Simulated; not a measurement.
# ScGa5Co: what a guessed cell relaxes into, part 2 of 3

Aim: relax a trial structure of ScGa5Co and see where it ends.

DFT PBE, scalar-relativistic, plane waves, PAW. The steps go on from the part before.

## 3. Coarse relaxation

input.yaml reads:

```yaml
crystal:
  lattice:
    - [4.74605497, 0.0, 0.0]
    - [0.0, 4.74605497, 0.0]
    - [0.0, 0.0, 6.2052705]
  atoms:
    - { symbol: Sc, position: [0.0, 0.0, 0.82660591] }
    - { symbol: Ga, position: [0.35301434, 0.71032478, 0.48360745] }
    - { symbol: Ga, position: [0.64698566, 0.28967522, 0.48360745] }
    - { symbol: Ga, position: [0.28967522, 0.35301434, 0.48360745] }
    - { symbol: Ga, position: [0.71032478, 0.64698566, 0.48360745] }
    - { symbol: Ga, position: [0.0, 0.0, 0.50682993] }
    - { symbol: Co, position: [0.5, 0.5, 0.11692162], spin: 3.0 }
basis:
  ecutwfc: 420
kpoints:
  mp_grid: { grid: [4, 4, 4] }
hamiltonian:
  xc: pbe
scf:
  occupations: { method: gaussian, width: 0.1 }
  lower_state_search: "off"
output:
  forces: true
  stress: true
  eigenvalues: true
  populations: true
magnetization:
  spin_polarized: true
relax:
  adjacent_minimum: "off"
  f_tol: 0.04
  max_steps: 70
  cell: { stress_tol: 0.4 }
```

Started as:

```console
> dft run input.yaml --threads 4 --pin off --max-ram 8192MiB --backend cpu --events-out ev --progress --plain --runs-dir out
```

Log:

```text
Warning: RAYON_NUM_THREADS=4 ignored (pool sized by the plan → 4); use --threads N
Engine: dft, aarch64-unknown-linux-gnu
Pseudopotentials: kind: paw
Pseudopotential: Sc, paw, valence charge 11, recommended cutoff 420 eV (normal), Sc.paw
Pseudopotential: Ga, paw, valence charge 13, recommended cutoff 420 eV (normal), Ga.paw
Pseudopotential: Co, paw, valence charge 17, recommended cutoff 420 eV (normal), Co.paw
Functional definition: PBE
  parameter kappa = 0.804
  parameter beta = 0.06672455060314922
  exchange = pbe_x(kappa = kappa, mu = beta*pi^2/3)
  correlation = pbe_c(beta = beta)
Crystal: 7 atoms, lattice volume = 139.774 Å³
Basis set: ecut = 420 eV, 2717 PW (Γ), exchange–correlation on 64×64×90 points (8 copies of the dense FFT grid, shifted against one another)
Bands: 58, of which v1, the nominal top of the filled ones, is band 47 counted from 1 (46 counted from 0)
Symmetry: 4 space group operations
Space group: P4 (ITA 75), of the structure as read, at distance tolerance 5.2e-5 Å
Magnetic group: BNS 75.1 (UNI 661), of the structure as read, at distance tolerance 5.2e-5 Å
k-points: 18 of 64 (time reversal used)
Non-local potential: Sc, projectors of the file, l = 0: 3, l = 1: 2, l = 2: 3, l = 3: 1
Non-local potential: Ga, projectors of the file, l = 0: 2, l = 1: 2, l = 2: 3, l = 3: 1
Non-local potential: Co, projectors of the file, l = 0: 3, l = 1: 2, l = 2: 3, l = 3: 1
PAW form: soft (Blöchl's): semilocal exchange-correlation on the pseudo side does not see the compensation charge
PAW one-centre angular grid: Sc, 590 points (default); XC on 64 Gauss nodes
PAW one-centre angular grid: Ga, 590 points (default); XC on 64 Gauss nodes
PAW one-centre angular grid: Co, 590 points (default); XC on 64 Gauss nodes
Initial density: superposition of atomic densities (chi_scale 0.1, normalization cell, long waves kept (reshape's long-wave potential 0.02 eV rms))
Starting moments: Σ|m| = 3 μB on 1 of 7 sites
Initial wavefunctions: pseudopotential atomic-orbital guess
Functional: x = pbe(κ = 0.804, μ = 0.2195149727645171), c = pbe(β = 0.06672455060314922)
SCF iter   1: F=—  HF=-26148.775118 eV  |F-HF|=—  |Δ(HF+E_count)|=         —  Δρ=8.58e-2 (↑3.80e-2 ↓8.58e-2)  dr2=1.16e1  dr2_m=3.20e0  M=1.554 μB ∫|m|=1.833 μB  β_m=0.30  ethr=3.10e-3  ⟨swp⟩=6.8  Hψ=8507  notcnv=0
preconditioner: auto → Kerker (q_TF=auto, 2.549 Å⁻¹)  [metal: Δε(μ)=0.025 eV  Ē_g=14.305 eV  σ=0.100 eV  W_gap=0.14  n_scr=36 (ndim 8)  ℏωp=27.6 eV  f_vac=0.025  D(μ)=9.68/eV (n_scr^D=98)]
spin=Collinear: Kerker preconditioning applied to the charge; magnetization (m = ρ↑ − ρ↓) channel mixes plain (no charge-response kernel on spin).
SCF iter   2: F=—  HF=-26148.619556 eV  |F-HF|=—  |Δ(HF+E_count)|=   1.56e-1  Δρ=1.18e-1 (↑5.78e-2 ↓1.18e-1)  dr2=5.27e1  dr2_m=1.36e0  M=3.507 μB ∫|m|=4.180 μB  β_m=0.30  ethr=3.10e-3  ⟨swp⟩=2.6  Hψ=4496  notcnv=0  defer=113
SCF iter   3: F=—  HF=-26147.504658 eV  |F-HF|=—  |Δ(HF+E_count)|=    1.11e0  Δρ=1.31e-1 (↑3.22e-2 ↓1.31e-1)  dr2=1.77e1  dr2_m=7.70e0  M=1.096 μB ∫|m|=1.422 μB  β_m=0.30  ethr=3.10e-3  ⟨swp⟩=2.6  Hψ=4420  notcnv=0  defer=92
SCF iter   4: F=—  HF=-26146.170007 eV  |F-HF|=—  |Δ(HF+E_count)|=    1.33e0  Δρ=6.02e-2 (↑3.71e-2 ↓6.02e-2)  dr2=2.53e0  dr2_m=2.90e0  M=1.633 μB ∫|m|=2.218 μB  β_m=0.30  ethr=3.10e-3  ⟨swp⟩=2.2  Hψ=3333  notcnv=0  defer=115
SCF iter   5: F=—  HF=-26145.958433 eV  |F-HF|=—  |Δ(HF+E_count)|=   2.12e-1  Δρ=3.80e-2 (↑3.80e-2 ↓3.04e-2)  dr2=3.16e-1  dr2_m=1.47e0  M=1.897 μB ∫|m|=2.668 μB  β_m=0.30  ethr=2.72e-3  ⟨swp⟩=2.1  Hψ=2436  notcnv=0  defer=117
SCF iter   6: F=—  HF=-26146.073506 eV  |F-HF|=—  |Δ(HF+E_count)|=   1.15e-1  Δρ=4.22e-2 (↑2.90e-2 ↓4.22e-2)  dr2=3.71e-1  dr2_m=1.60e0  M=1.690 μB ∫|m|=2.340 μB  β_m=0.30  ethr=3.40e-4  ⟨swp⟩=2.1  Hψ=2552  notcnv=0  defer=110
Mixer restart at iter 6: flushing history
spin-set hold released at iteration 6 (the charge has settled, or the pull on large starting moments outlasts its swing): the magnetisation degrees of freedom join the quasi-Newton model from the next iteration; the mixer history was flushed
SCF iter   7: F=—  HF=-26146.180418 eV  |F-HF|=—  |Δ(HF+E_count)|=   1.07e-1  Δρ=2.70e-2 (↑2.70e-2 ↓7.63e-3)  dr2=7.71e-1  dr2_m=3.05e-1  M=1.857 μB ∫|m|=2.666 μB  β_m=0.38  ethr=3.40e-4  ⟨swp⟩=2.0  Hψ=2571  notcnv=0  defer=114
SCF iter   8: F=—  HF=-26146.477681 eV  |F-HF|=—  |Δ(HF+E_count)|=   2.97e-1  Δρ=8.48e-2 (↑1.04e-2 ↓8.48e-2)  dr2=8.28e0  dr2_m=2.81e0  M=1.198 μB ∫|m|=1.614 μB  β_m=0.20  ethr=3.40e-4  ⟨swp⟩=2.1  Hψ=4185  notcnv=0  defer=105  recentre
SCF iter   9: F=—  HF=-26146.245784 eV  |F-HF|=—  |Δ(HF+E_count)|=   2.32e-1  Δρ=1.51e-2 (↑1.51e-2 ↓1.14e-2)  dr2=5.19e-2  dr2_m=2.11e-1  M=1.682 μB ∫|m|=2.338 μB  β_m=0.54  ethr=3.40e-4  ⟨swp⟩=2.0  Hψ=4170  notcnv=0  defer=102
SCF iter  10: F=—  HF=-26146.299018 eV  |F-HF|=—  |Δ(HF+E_count)|=   5.32e-2  Δρ=4.61e-3 (↑1.76e-3 ↓4.61e-3)  dr2=1.67e-2  dr2_m=8.22e-3  M=1.573 μB ∫|m|=2.125 μB  β_m=0.77  ethr=5.58e-5  ⟨swp⟩=2.0  Hψ=3427  notcnv=0  defer=110
SCF iter  11: F=—  HF=-26146.313782 eV  |F-HF|=—  |Δ(HF+E_count)|=   1.48e-2  Δρ=9.60e-3 (↑1.27e-3 ↓9.60e-3)  dr2=1.34e-1  dr2_m=2.42e-2  M=1.653 μB ∫|m|=2.186 μB  β_m=0.76  ethr=1.80e-5  ⟨swp⟩=2.0  Hψ=3067  notcnv=0  defer=110  recentre
SCF iter  12: F=—  HF=-26146.312515 eV  |F-HF|=—  |Δ(HF+E_count)|=   1.27e-3  Δρ=4.30e-3 (↑5.57e-4 ↓4.30e-3)  dr2=1.70e-2  dr2_m=6.84e-3  M=1.635 μB ∫|m|=2.128 μB  β_m=0.88  ethr=1.80e-5  ⟨swp⟩=2.0  Hψ=2319  notcnv=0  defer=116
SCF iter  13: F=—  HF=-26146.315841 eV  |F-HF|=—  |Δ(HF+E_count)|=   3.33e-3  Δρ=1.14e-3 (↑4.00e-4 ↓1.14e-3)  dr2=1.39e-3  dr2_m=5.75e-4  M=1.648 μB ∫|m|=2.112 μB  β_m=0.94  ethr=1.80e-5  ⟨swp⟩=2.0  Hψ=2661  notcnv=0  defer=118
SCF iter  14: F=—  HF=-26146.317152 eV  |F-HF|=—  |Δ(HF+E_count)|=   1.31e-3  Δρ=1.26e-3 (↑2.93e-4 ↓1.26e-3)  dr2=1.35e-3  dr2_m=4.44e-4  M=1.650 μB ∫|m|=2.108 μB  β_m=0.94  ethr=1.49e-6  ⟨swp⟩=2.1  Hψ=3765  notcnv=0  defer=122
SCF iter  15: F=—  HF=-26146.317117 eV  |F-HF|=—  |Δ(HF+E_count)|=   3.47e-5  Δρ=9.79e-4 (↑2.46e-4 ↓9.79e-4)  dr2=4.22e-4  dr2_m=3.31e-4  M=1.656 μB ∫|m|=2.117 μB  β_m=0.97  ethr=1.45e-6  ⟨swp⟩=2.0  Hψ=3322  notcnv=0  defer=122
SCF iter  16: F=—  HF=-26146.318017 eV  |F-HF|=—  |Δ(HF+E_count)|=   9.00e-4  Δρ=2.88e-3 (↑7.62e-4 ↓2.88e-3)  dr2=1.67e-2  dr2_m=1.50e-3  M=1.672 μB ∫|m|=2.143 μB  β_m=0.82  ethr=4.54e-7  ⟨swp⟩=2.4  Hψ=3681  notcnv=0  defer=122  recentre
SCF iter  17: F=—  HF=-26146.317568 eV  |F-HF|=—  |Δ(HF+E_count)|=   4.49e-4  Δρ=3.71e-4 (↑7.79e-5 ↓3.71e-4)  dr2=2.14e-4  dr2_m=3.84e-5  M=1.658 μB ∫|m|=2.110 μB  β_m=0.91  ethr=4.54e-7  ⟨swp⟩=2.2  Hψ=3746  notcnv=0  defer=122
SCF iter  18: F=—  HF=-26146.317685 eV  |F-HF|=—  |Δ(HF+E_count)|=   1.18e-4  Δρ=3.12e-4 (↑1.05e-4 ↓3.12e-4)  dr2=1.97e-4  dr2_m=2.21e-5  M=1.664 μB ∫|m|=2.113 μB  β_m=0.96  ethr=2.30e-7  ⟨swp⟩=2.0  Hψ=3721  notcnv=0  defer=124
SCF iter  19: F=—  HF=-26146.317747 eV  |F-HF|=—  |Δ(HF+E_count)|=   6.16e-5  Δρ=4.33e-4 (↑9.99e-5 ↓4.33e-4)  dr2=3.92e-4  dr2_m=4.18e-5  M=1.661 μB ∫|m|=2.104 μB  β_m=0.93  ethr=2.12e-7  ⟨swp⟩=2.0  Hψ=3001  notcnv=0  defer=124
SCF iter  20: F=—  HF=-26146.317803 eV  |F-HF|=—  |Δ(HF+E_count)|=   5.64e-5  Δρ=5.51e-4 (↑1.39e-4 ↓5.51e-4)  dr2=6.24e-4  dr2_m=6.00e-5  M=1.662 μB ∫|m|=2.102 μB  β_m=0.83  ethr=2.12e-7  ⟨swp⟩=2.0  Hψ=3574  notcnv=0  defer=124
SCF iter  21: F=—  HF=-26146.317809 eV  |F-HF|=—  |Δ(HF+E_count)|=   5.57e-6  Δρ=1.11e-4 (↑2.68e-5 ↓1.11e-4)  dr2=1.02e-5  dr2_m=3.41e-6  M=1.665 μB ∫|m|=2.107 μB  β_m=0.92  ethr=2.12e-7  ⟨swp⟩=2.0  Hψ=2940  notcnv=0  defer=124
SCF iter  22: F=—  HF=-26146.317695 eV  |F-HF|=—  |Δ(HF+E_count)|=   1.14e-4  Δρ=2.84e-4 (↑7.74e-5 ↓2.84e-4)  dr2=1.68e-4  dr2_m=1.43e-5  M=1.666 μB ∫|m|=2.111 μB  β_m=0.92  ethr=1.10e-8  ⟨swp⟩=2.2  Hψ=3670  notcnv=0  defer=124
SCF iter  23: F=—  HF=-26146.317704 eV  |F-HF|=—  |Δ(HF+E_count)|=   9.15e-6  Δρ=1.24e-4 (↑3.89e-5 ↓1.24e-4)  dr2=2.83e-5  dr2_m=2.86e-6  M=1.665 μB ∫|m|=2.107 μB  β_m=0.75  ethr=1.10e-8  ⟨swp⟩=2.5  Hψ=3700  notcnv=0  defer=124
SCF iter  24: F=—  HF=-26146.317705 eV  |F-HF|=—  |Δ(HF+E_count)|=   5.82e-7  Δρ=7.88e-5 (↑2.39e-5 ↓7.88e-5)  dr2=1.20e-5  dr2_m=1.25e-6  M=1.664 μB ∫|m|=2.107 μB  β_m=0.68  ethr=1.10e-8  ⟨swp⟩=2.0  Hψ=3346  notcnv=0  defer=124
SCF iter  25: F=—  HF=-26146.317705 eV  |F-HF|=—  |Δ(HF+E_count)|=   9.79e-8  Δρ=5.45e-5 (↑1.20e-5 ↓5.45e-5)  dr2=5.91e-6  dr2_m=6.95e-7  M=1.664 μB ∫|m|=2.108 μB  β_m=0.84  ethr=1.10e-8  ⟨swp⟩=2.0  Hψ=3296  notcnv=0  defer=124
SCF iter  26: F=—  HF=-26146.317705 eV  |F-HF|=—  |Δ(HF+E_count)|=   5.52e-7  Δρ=2.09e-5 (↑4.04e-6 ↓2.09e-5)  dr2=8.76e-7  dr2_m=9.82e-8  M=1.663 μB ∫|m|=2.108 μB  β_m=0.87  ethr=6.36e-9  ⟨swp⟩=2.0  Hψ=2876  notcnv=0  defer=124
SCF iter  27: F=-26146.317705 eV  HF=-26146.317705 eV  |F-HF|=3.70e-8  |Δ(HF+E_count)|=   2.13e-8  Δρ=4.34e-6 (↑2.09e-6 ↓4.34e-6)  dr2=5.19e-8  dr2_m=2.71e-9  M=1.663 μB ∫|m|=2.109 μB  ethr=1.08e-10  ⟨swp⟩=9.9  Hψ=10090  notcnv=0
SCF 1 converged in 27 iterations: F = -26146.317705 eV  dr2 = 5.19e-8
relax step   1: F+E_penalty+E_count = -26146.31770536 eV  Δ(F+E_penalty+E_count) = +0.000e0 eV  max|allowed force component| = 2.360e1 eV/Å  Δτ_max = 0.0000 Å  P = +77.517 GPa  Ω = 139.774 Å³  (27 SCF iters, dr2 threshold 1.00e-7 eV, accepted)
[... from here on, the SCF cycles and remarks between the steps are left out, and one step in 2 is shown ...]
relax step   2: F+E_penalty+E_count = -26163.22064918 eV  Δ(F+E_penalty+E_count) = -1.690e1 eV  max|allowed force component| = 6.364e0 eV/Å  Δτ_max = 0.1818 Å  P = +31.828 GPa  Ω = 153.961 Å³  energy of the carried Pulay correction = -7.630e-3 eV  (18 SCF iters, dr2 threshold 7.00e-7 eV, accepted)
relax step   4: F+E_penalty+E_count = -26170.91776656 eV  Δ(F+E_penalty+E_count) = -2.891e0 eV  max|allowed force component| = 2.282e0 eV/Å  Δτ_max = 0.1579 Å  P = +7.189 GPa  Ω = 162.362 Å³  energy of the carried Pulay correction = -1.181e-2 eV  (17 SCF iters, dr2 threshold 7.00e-7 eV, accepted)
relax step   6: F+E_penalty+E_count = -26173.08153694 eV  Δ(F+E_penalty+E_count) = -6.015e-1 eV  max|allowed force component| = 1.260e0 eV/Å  Δτ_max = 0.1948 Å  P = +0.770 GPa  Ω = 157.182 Å³  energy of the carried Pulay correction = -9.262e-3 eV  (16 SCF iters, dr2 threshold 7.00e-7 eV, accepted)
relax step   8: F+E_penalty+E_count = -26173.52736408 eV  Δ(F+E_penalty+E_count) = -2.342e-1 eV  max|allowed force component| = 3.976e-1 eV/Å  Δτ_max = 0.2000 Å  P = +1.084 GPa  Ω = 157.500 Å³  energy of the carried Pulay correction = -9.421e-3 eV  (18 SCF iters, dr2 threshold 7.00e-7 eV, accepted)
relax step  10: F+E_penalty+E_count = -26173.87061031 eV  Δ(F+E_penalty+E_count) = -1.217e-1 eV  max|allowed force component| = 1.375e-1 eV/Å  Δτ_max = 0.1950 Å  P = +0.748 GPa  Ω = 166.647 Å³  energy of the carried Pulay correction = -1.386e-2 eV  (18 SCF iters, dr2 threshold 7.00e-7 eV, accepted)
relax step  12: F+E_penalty+E_count = -26173.92925898 eV  Δ(F+E_penalty+E_count) = -8.504e-3 eV  max|allowed force component| = 5.649e-1 eV/Å  Δτ_max = 0.1977 Å  P = +0.285 GPa  Ω = 179.532 Å³  energy of the carried Pulay correction = -1.968e-2 eV  (20 SCF iters, dr2 threshold 7.00e-7 eV, accepted)
relax step  14: F+E_penalty+E_count = -26174.06430637 eV  Δ(F+E_penalty+E_count) = -4.199e-2 eV  max|allowed force component| = 2.737e-1 eV/Å  Δτ_max = 0.1620 Å  P = +0.220 GPa  Ω = 187.621 Å³  energy of the carried Pulay correction = -2.311e-2 eV  (24 SCF iters, dr2 threshold 7.00e-7 eV, accepted)
relax step  16: F+E_penalty+E_count = -26174.07266930 eV  Δ(F+E_penalty+E_count) = -7.031e-3 eV  max|allowed force component| = 1.351e-2 eV/Å  Δτ_max = 0.0172 Å  P = +0.041 GPa  Ω = 187.480 Å³  energy of the carried Pulay correction = -2.305e-2 eV  (17 SCF iters, dr2 threshold 7.00e-7 eV, accepted)
relax step  18: F+E_penalty+E_count = -26174.19786616 eV  Δ(F+E_penalty+E_count) = -1.861e-2 eV  max|allowed force component| = 1.010e-1 eV/Å  Δτ_max = 0.1108 Å  P = -0.067 GPa  Ω = 198.389 Å³  energy of the carried Pulay correction = -3.435e-3 eV  (22 SCF iters, dr2 threshold 7.00e-7 eV, accepted)
relax step  20: F+E_penalty+E_count = -26174.20920980 eV  Δ(F+E_penalty+E_count) = -4.793e-3 eV  max|allowed force component| = 4.250e-3 eV/Å  Δτ_max = 0.0225 Å  P = -0.015 GPa  Ω = 195.972 Å³  energy of the carried Pulay correction = -2.513e-3 eV  (16 SCF iters, dr2 threshold 7.00e-7 eV, accepted)
relax step  21: F+E_penalty+E_count = -26174.21121917 eV  Δ(F+E_penalty+E_count) = -2.009e-3 eV  max|allowed force component| = 4.242e-3 eV/Å  Δτ_max = 0.0000 Å  P = -0.034 GPa  Ω = 195.972 Å³  stress off target by 5.54e-2 GPa  SCF on the basis re-selected at this cell (its energy is not comparable with the rows above)  (15 SCF iters)
[... 1 line left out ...]
SCF converged after 15 iterations
Magnetization: 0.1765 μB (46.5883 up, 46.4117 down)
Absolute magnetization: 0.3557 μB (∫|ρ↑−ρ↓|, with the PAW one-centre terms)
Spin contamination: 0.0166 ħ² per cell (⟨S²⟩ above its minimum at these occupations)
Per-site moments (μB) at R_I (Å): [(-0.015434753410108663, 1.1476316232201742), (-0.0030224943363729487, 0.9642683433669405), (-0.0030224943363729414, 0.9642683433669407), (-0.0030224943363726872, 0.9642683433669405), (-0.003022494336372687, 0.9642683433669408), (-0.005665858892996177, 1.1499072783428799), (0.23345394495227767, 0.9642683433669405)]
Free energy (F): -26174.211219 eV
Harris-Foulkes:  -26174.211219 eV  (|F-HF|=4.91e-10)
Internal energy: -26174.190550 eV  (E = F + TS)
E sigma→0 (E₀):  -26174.200885 eV
Entropy (-TS):   -0.020669 eV (-2.953 meV/atom)
Fermi energy:    5.443936 eV
--- Per-component energies (eV) ---
  E_band       = -1101.678215
  E_kinetic    = 1289.754062
  E_local      = -19924.434021  (includes V_loc(G=0)·N_el)
  E_nonlocal   = 2657.104527
  E_hartree    = 9070.152888
  E_xc         = -606.824708
  E_vxc        = -620.377294  (∫ρ·V_xc dr)
  E_paw        = -12404.419093  (= ΣΔE_a)
  E_vpaw       = -2644.033383  (= ΣTr[D̂ρ^β])
  E_aug_tail   = -0.000472  (compensation charges beyond the density's cutoff)
  E_ewald      = -6255.523734
  E_smearing   = -0.020669  (= −TS)
  E_closure    = -0.000000  (closes the sum)
  Σ components = -26174.211219   (vs F -26174.211219, Δ=0.00e0)
--- Forces (eV/Å), atoms counted from 1 ---
  atom   1  Sc     0.00000000     0.00000000     0.00420503
  atom   2  Ga    -0.00282039    -0.00037738    -0.00195254
  atom   3  Ga     0.00282039     0.00037738    -0.00195254
  atom   4  Ga     0.00037738    -0.00282039    -0.00195254
  atom   5  Ga    -0.00037738     0.00282039    -0.00195254
  atom   6  Ga    -0.00000000     0.00000000     0.00424431
  atom   7  Co    -0.00000000     0.00000000    -0.00062161
  max |Σ_I F_I| component: 1.76e-5 eV/Å
--- Stress (GPa, compression-positive) ---
       -0.055418       0.000000       0.000000
       -0.000000      -0.055418      -0.000000
        0.000000      -0.000000       0.007393
  P = ⅓ Tr σ = -0.0345 GPa (-0.345 kbar)
--- Band table (eV; the first three rows and the last of 36) ---
[... 4 lines left out ...]
--- Relaxed structure (19 steps of the walk, 19 accepted, 2 SCFs on fresh bases) ---
  F+E_penalty+E_count = -26174.21121917 eV   max|allowed force component| = 4.242e-3 eV/Å   (the final SCF, on the basis selected at the relaxed cell)
  cell:  # Å, volume = 195.9718 Å³
    - [5.407552418532389, 2.119981265397251e-33, 3.4967134549628765e-32]
    - [2.535443724968924e-32, 5.40755241853239, -1.563145948700546e-32]
    - [4.571808161976307e-32, -2.0437486510330098e-32, 6.70181064996271]
  atoms:
    - { symbol: Sc, position: [2.6107750646771515e-19, -2.5944577205229306e-19, 0.8018952822921657] }
    - { symbol: Ga, position: [0.31479019526799545, 0.8115464788414337, 0.5108662782715921] }
    - { symbol: Ga, position: [0.6852098047320048, 0.1884535211585662, 0.5108662782715921] }
    - { symbol: Ga, position: [0.1884535211585662, 0.31479019526799545, 0.5108662782715921] }
    - { symbol: Ga, position: [0.8115464788414338, 0.6852098047320048, 0.5108662782715921] }
    - { symbol: Ga, position: [2.610775064677148e-19, -2.5944577205228704e-19, 0.21866427832537969] }
    - { symbol: Co, position: [0.5, 0.49999999999999994, 0.32076258629608584] }
--- Löwdin populations: 7 sites ---
  site symbol       q [e]    m [muB]
     0     Sc     10.0791    -0.0246
     1     Ga     13.2236    -0.0067
     2     Ga     13.2236    -0.0067
     3     Ga     13.2236    -0.0067
     4     Ga     13.2236    -0.0067
     5     Ga     13.2964    -0.0176
     6     Co     16.4851     0.2479
  spilling = 0.002632 (of n_electrons = 93.000000)
```

Wall time 4.9 min (4 threads of Arm Neoverse V2, shared host); peak memory 0.75 GiB.

Step by step:

| step | E - E(step 1) (eV/cell) | largest force component (eV/Å) | pressure (GPa) | volume (Å³) |
| --- | --- | --- | --- | --- |
| 1 | 0.0000 | 23.5990 | 77.52 | 139.77 |
| 2 | -16.9029 | 6.3643 | 31.83 | 153.96 |
| 3 | -21.7092 | 2.9967 | 16.51 | 159.41 |
| 4 | -24.6001 | 2.2815 | 7.19 | 162.36 |
| 5 | -26.1623 | 1.5333 | 2.33 | 160.91 |
| 6 | -26.7638 | 1.2599 | 0.77 | 157.18 |
| 7 | -26.9755 | 0.6096 | 0.94 | 155.66 |
| 8 | -27.2097 | 0.3976 | 1.08 | 157.50 |
| 9 | -27.4313 | 0.2662 | 0.48 | 162.17 |
| 10 | -27.5529 | 0.1375 | 0.75 | 166.65 |
| 11 | -27.6030 | 0.1333 | -0.31 | 174.03 |
| 12 | -27.6116 | 0.5649 | 0.29 | 179.53 |
| 13 | -27.7046 | 0.2469 | 0.12 | 182.50 |
| 14 | -27.7466 | 0.2737 | 0.22 | 187.62 |
| 15 | -27.7479 | 0.2520 | -0.29 | 187.88 |
| 16 | -27.7550 | 0.0135 | 0.04 | 187.48 |
| 17 | -27.8615 | 0.0375 | 1.17 | 187.48 |
| 18 | -27.8802 | 0.1010 | -0.07 | 198.39 |
| 19 | -27.8867 | 0.1665 | -0.34 | 196.77 |
| 20 | -27.8915 | 0.0043 | -0.01 | 195.97 |
| 21 | -27.8935 | 0.0042 | -0.03 | 195.97 |

Step 1 is the start. Steps 17, 21 each repeat the geometry before them on a plane-wave basis chosen anew, so the energy can jump there without any move.

|  | before | after | change |
| --- | --- | --- | --- |
| a (Å) | 4.746 | 5.408 | +13.9 % |
| b (Å) | 4.746 | 5.408 | +13.9 % |
| c (Å) | 6.205 | 6.702 | +8.0 % |
| volume (Å³/atom) | 19.97 | 28.00 | +40.2 % |
| shortest distance (Å) | 1.722 | 2.338 | +35.7 % |
| space group (0.01 Å) | P4 | P4 | same |

The run keeps the 4 symmetry operations of the start, so it could not have lowered the symmetry.

Per atom:

| atom | moment in the atom's sphere (μB) | Löwdin electrons |
| --- | --- | --- |
| Sc1 | -0.02 | 10.08 |
| Ga2 | 0.00 | 13.22 |
| Ga3 | 0.00 | 13.22 |
| Ga4 | 0.00 | 13.22 |
| Ga5 | 0.00 | 13.22 |
| Ga6 | -0.01 | 13.30 |
| Co7 | 0.23 | 16.49 |

The Löwdin counts miss 0.24 of the 93 electrons, which the atomic orbitals do not span, so they are no charges.

(Part 2 of 3 ends here.)
